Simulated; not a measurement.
**CH₃I₂In: geometry optimisation**

The task: find the minimum of CH₃I₂In nearest to the start.

Method: RHF/def2-SVPD; program: unnamed code.

## Step 1: The starting structure

SMILES `[CH3][In]([I])[I]`, 7 atoms, charge 0, spin multiplicity 1.

Atoms are counted from 1 here; the program's logs count them from 0.

Bond lengths: C1–In2 2.169 Å, C1–H5 1.105 Å, C1–H6 1.105 Å, C1–H7 1.106 Å, In2–I3 2.705 Å, In2–I4 2.705 Å. Angles: In2–C1–H5 109.2°, In2–C1–H6 109.0°, In2–C1–H7 107.9°, H5–C1–H6 111.0°, H5–C1–H7 109.9°, H6–C1–H7 109.8°, C1–In2–I3 123.1°, C1–In2–I4 123.1°, I3–In2–I4 113.8°.

Coordinates:

```xyz
7
CH3I2In
C    -0.0962    1.1953    0.0400
In    0.0693   -0.9662   -0.0225
I     2.0230   -2.3360    1.2510
I    -1.6472   -2.5409   -1.3969
H    -1.1526    1.4829   -0.1069
H     0.2804    1.5572    1.0134
H     0.5234    1.6077   -0.7780
```

## Step 2: Relaxation

input.yaml reads:

```yaml
crystal:
  periodic: [false, false, false]
  atoms:
    - { symbol: C, position_ang: [-0.096243, 1.195296, 0.039967] }
    - { symbol: In, position_ang: [0.069295, -0.966158, -0.022538] }
    - { symbol: I, position_ang: [2.023022, -2.336046, 1.251029] }
    - { symbol: I, position_ang: [-1.647212, -2.540876, -1.396928] }
    - { symbol: H, position_ang: [-1.152644, 1.482895, -0.106949] }
    - { symbol: H, position_ang: [0.280393, 1.557187, 1.013447] }
    - { symbol: H, position_ang: [0.523388, 1.607701, -0.778028] }
basis:
  gaussian: { orbitals: def2-SVPD }
hamiltonian:
  xc: hf
output:
  forces: true
relax:
  f_tol: 0.003
  max_steps: 120
```

Launch:

```bash
> dft run input.yaml --threads 1 --pin off --max-ram 2560MiB --backend cpu --events-out ev --progress --plain --runs-dir out
```

Log:

```text
Warning: RAYON_NUM_THREADS=1 ignored (pool sized by the plan → 1); use --threads N
The last accepted step is kept in <dir> (removed where the run ends without a failure and the disk answers)
Engine: dft, x86_64-unknown-linux-gnu
Functional definition: HF
  exchange = exact_x
  correlation = 0
1941 factors; integrals over basis functions are off by at most 2.0e-4 eV
mean field evaluation 1: about -22371.9592 eV, gradient 2.3e1 eV
mean field evaluation 2: about -22372.0374 eV, gradient 2.3e1 eV
mean field evaluation 4: about -22373.8426 eV, gradient 2.1e0 eV
mean field evaluation 8: about -22373.8712 eV, gradient 1.0e-1 eV
mean field -22373.87130493 eV, -822.2246049016 hartree, gradient 5.4e-5 eV, S^2 0.000000; 0 other end points of the search recorded, 0 dependent functions left out
the calculation of the forces begins
reference -22373.87130493 eV, -822.2246049016 hartree; 40, 40 occupied and 106, 106 virtual orbitals, 1941 factors
relax step   1: F+E_penalty+E_count = -22373.87130493 eV  Δ(F+E_penalty+E_count) = +0.000e0 eV  max|allowed force component| = 5.766e-1 eV/Å  Δτ_max = 0.0000 Å  (37 SCF iters, accepted)
these checks for a lower state are left out or cut short: starts, cluster_reference, orbital_swaps, neighbouring_geometries, increment
1941 factors; integrals over basis functions are off by at most 1.8e-4 eV
mean field evaluation 16: about -22373.8873 eV, gradient 2.4e-3 eV
mean field -22373.88735481 eV, -822.2251947238 hartree, gradient 1.1e-5 eV, S^2 0.000000; 0 other end points of the search recorded, 0 dependent functions left out
the calculation of the forces begins
reference -22373.88735481 eV, -822.2251947238 hartree; 40, 40 occupied and 106, 106 virtual orbitals, 1941 factors
relax step   2: F+E_penalty+E_count = -22373.88735481 eV  Δ(F+E_penalty+E_count) = -1.605e-2 eV  max|allowed force component| = 1.728e-1 eV/Å  Δτ_max = 0.0233 Å  (40 SCF iters, accepted)
these checks for a lower state are left out or cut short: starts, cluster_reference, orbital_swaps, neighbouring_geometries, increment
1941 factors; integrals over basis functions are off by at most 1.8e-4 eV
mean field -22373.88834838 eV, -822.2252312366 hartree, gradient 1.1e-5 eV, S^2 0.000000; 0 other end points of the search recorded, 0 dependent functions left out
the calculation of the forces begins
reference -22373.88834838 eV, -822.2252312366 hartree; 40, 40 occupied and 106, 106 virtual orbitals, 1941 factors
relax step   3: F+E_penalty+E_count = -22373.88834838 eV  Δ(F+E_penalty+E_count) = -9.936e-4 eV  max|allowed force component| = 6.212e-2 eV/Å  Δτ_max = 0.0136 Å  (41 SCF iters, accepted)
these checks for a lower state are left out or cut short: starts, cluster_reference, orbital_swaps, neighbouring_geometries, increment
1941 factors; integrals over basis functions are off by at most 1.8e-4 eV
mean field evaluation 32: about -22373.7651 eV, gradient 2.5e-3 eV
mean field -22373.88847036 eV, -822.2252357195 hartree, gradient 1.1e-5 eV, S^2 0.000000; 0 other end points of the search recorded, 0 dependent functions left out
the calculation of the forces begins
reference -22373.88847036 eV, -822.2252357195 hartree; 40, 40 occupied and 106, 106 virtual orbitals, 1941 factors
relax step   4: F+E_penalty+E_count = -22373.88847036 eV  Δ(F+E_penalty+E_count) = -1.220e-4 eV  max|allowed force component| = 1.672e-2 eV/Å  Δτ_max = 0.0050 Å  (41 SCF iters, accepted)
these checks for a lower state are left out or cut short: starts, cluster_reference, orbital_swaps, neighbouring_geometries, increment
1941 factors; integrals over basis functions are off by at most 1.8e-4 eV
mean field -22373.88849117 eV, -822.2252364843 hartree, gradient 1.1e-5 eV, S^2 0.000000; 0 other end points of the search recorded, 0 dependent functions left out
the calculation of the forces begins
reference -22373.88849117 eV, -822.2252364843 hartree; 40, 40 occupied and 106, 106 virtual orbitals, 1941 factors
relax step   5: F+E_penalty+E_count = -22373.88849117 eV  Δ(F+E_penalty+E_count) = -2.081e-5 eV  max|allowed force component| = 3.914e-3 eV/Å  Δτ_max = 0.0021 Å  (41 SCF iters, accepted)
these checks for a lower state are left out or cut short: starts, cluster_reference, orbital_swaps, neighbouring_geometries, increment
1941 factors; integrals over basis functions are off by at most 1.8e-4 eV
mean field -22373.88849171 eV, -822.2252365039 hartree, gradient 1.1e-5 eV, S^2 0.000000; 0 other end points of the search recorded, 0 dependent functions left out
the calculation of the forces begins
reference -22373.88849171 eV, -822.2252365039 hartree; 40, 40 occupied and 106, 106 virtual orbitals, 1941 factors
relax step   6: F+E_penalty+E_count = -22373.88849171 eV  Δ(F+E_penalty+E_count) = -5.335e-7 eV  max|allowed force component| = 1.277e-4 eV/Å  Δτ_max = 0.0003 Å  (41 SCF iters, accepted)
1941 factors; integrals over basis functions are off by at most 1.8e-4 eV
mean field evaluation 64: about -22373.8885 eV, gradient 2.9e-4 eV
mean field -22373.88849171 eV, -822.2252365039 hartree, gradient 1.1e-5 eV, S^2 0.000000; 1 other end points of the search recorded, 0 dependent functions left out
the calculation of the forces begins
reference -22373.88849171 eV, -822.2252365039 hartree; 40, 40 occupied and 106, 106 virtual orbitals, 1941 factors
Total energy: -22373.88849171 eV, -822.2252365039 hartree
Atom 0 at    -0.094166     1.182230     0.038824 Å, force     0.000056    -0.000006    -0.000128 eV/Å
Atom 1 at     0.069094    -0.974204    -0.022649 Å, force     0.000030     0.000047    -0.000035 eV/Å
Atom 2 at     2.028345    -2.324233     1.255958 Å, force     0.000092    -0.000008     0.000059 eV/Å
Atom 3 at    -1.655140    -2.530912    -1.400796 Å, force    -0.000111    -0.000013    -0.000045 eV/Å
Atom 4 at    -1.131235     1.482274    -0.104017 Å, force    -0.000020    -0.000007     0.000009 eV/Å
Atom 5 at     0.271818     1.555722     0.994225 Å, force    -0.000036     0.000043     0.000064 eV/Å
Atom 6 at     0.511284     1.609122    -0.761545 Å, force    -0.000011    -0.000055     0.000076 eV/Å
Dipole moment:    -0.050515     0.625555     0.020987 e Å
```

It took 73 s on 1 thread of Intel Xeon Platinum 8375C at 2.90GHz (Ice Lake), shared host; peak memory 0.51 GiB.

Step by step:

```csv
step,energy from step 1 (eV),largest force component (eV/Å)
1,0.0000,0.5766
2,-0.0160,0.1728
3,-0.0170,0.0621
4,-0.0172,0.0167
5,-0.0172,0.0039
6,-0.0172,0.0001
```

Bond lengths before and after, largest changes first:

```csv
bond,before (Å),after (Å),change (Å)
C1–H5,1.105,1.089,-0.016
C1–H6,1.105,1.089,-0.016
C1–H7,1.106,1.091,-0.015
C1–In2,2.169,2.163,-0.005
In2–I3,2.705,2.701,-0.004
In2–I4,2.705,2.701,-0.004
```

## Step 3: Outcome

| quantity | value |
| --- | --- |
| energy gained | 0.0172 eV |
| root mean square move | 0.017 Å |
| dipole moment | 3.02 D |

**Reading.** Bond lengths: C1–In2 2.163 Å, C1–H5 1.089 Å, C1–H6 1.089 Å, C1–H7 1.091 Å, In2–I3 2.701 Å, In2–I4 2.701 Å. Angles: In2–C1–H5 110.0°, In2–C1–H6 110.0°, In2–C1–H7 109.1°, H5–C1–H6 109.9°, H5–C1–H7 108.9°, H6–C1–H7 108.8°, C1–In2–I3 122.6°, C1–In2–I4 122.7°, I3–In2–I4 114.6°. No frequencies were computed here.
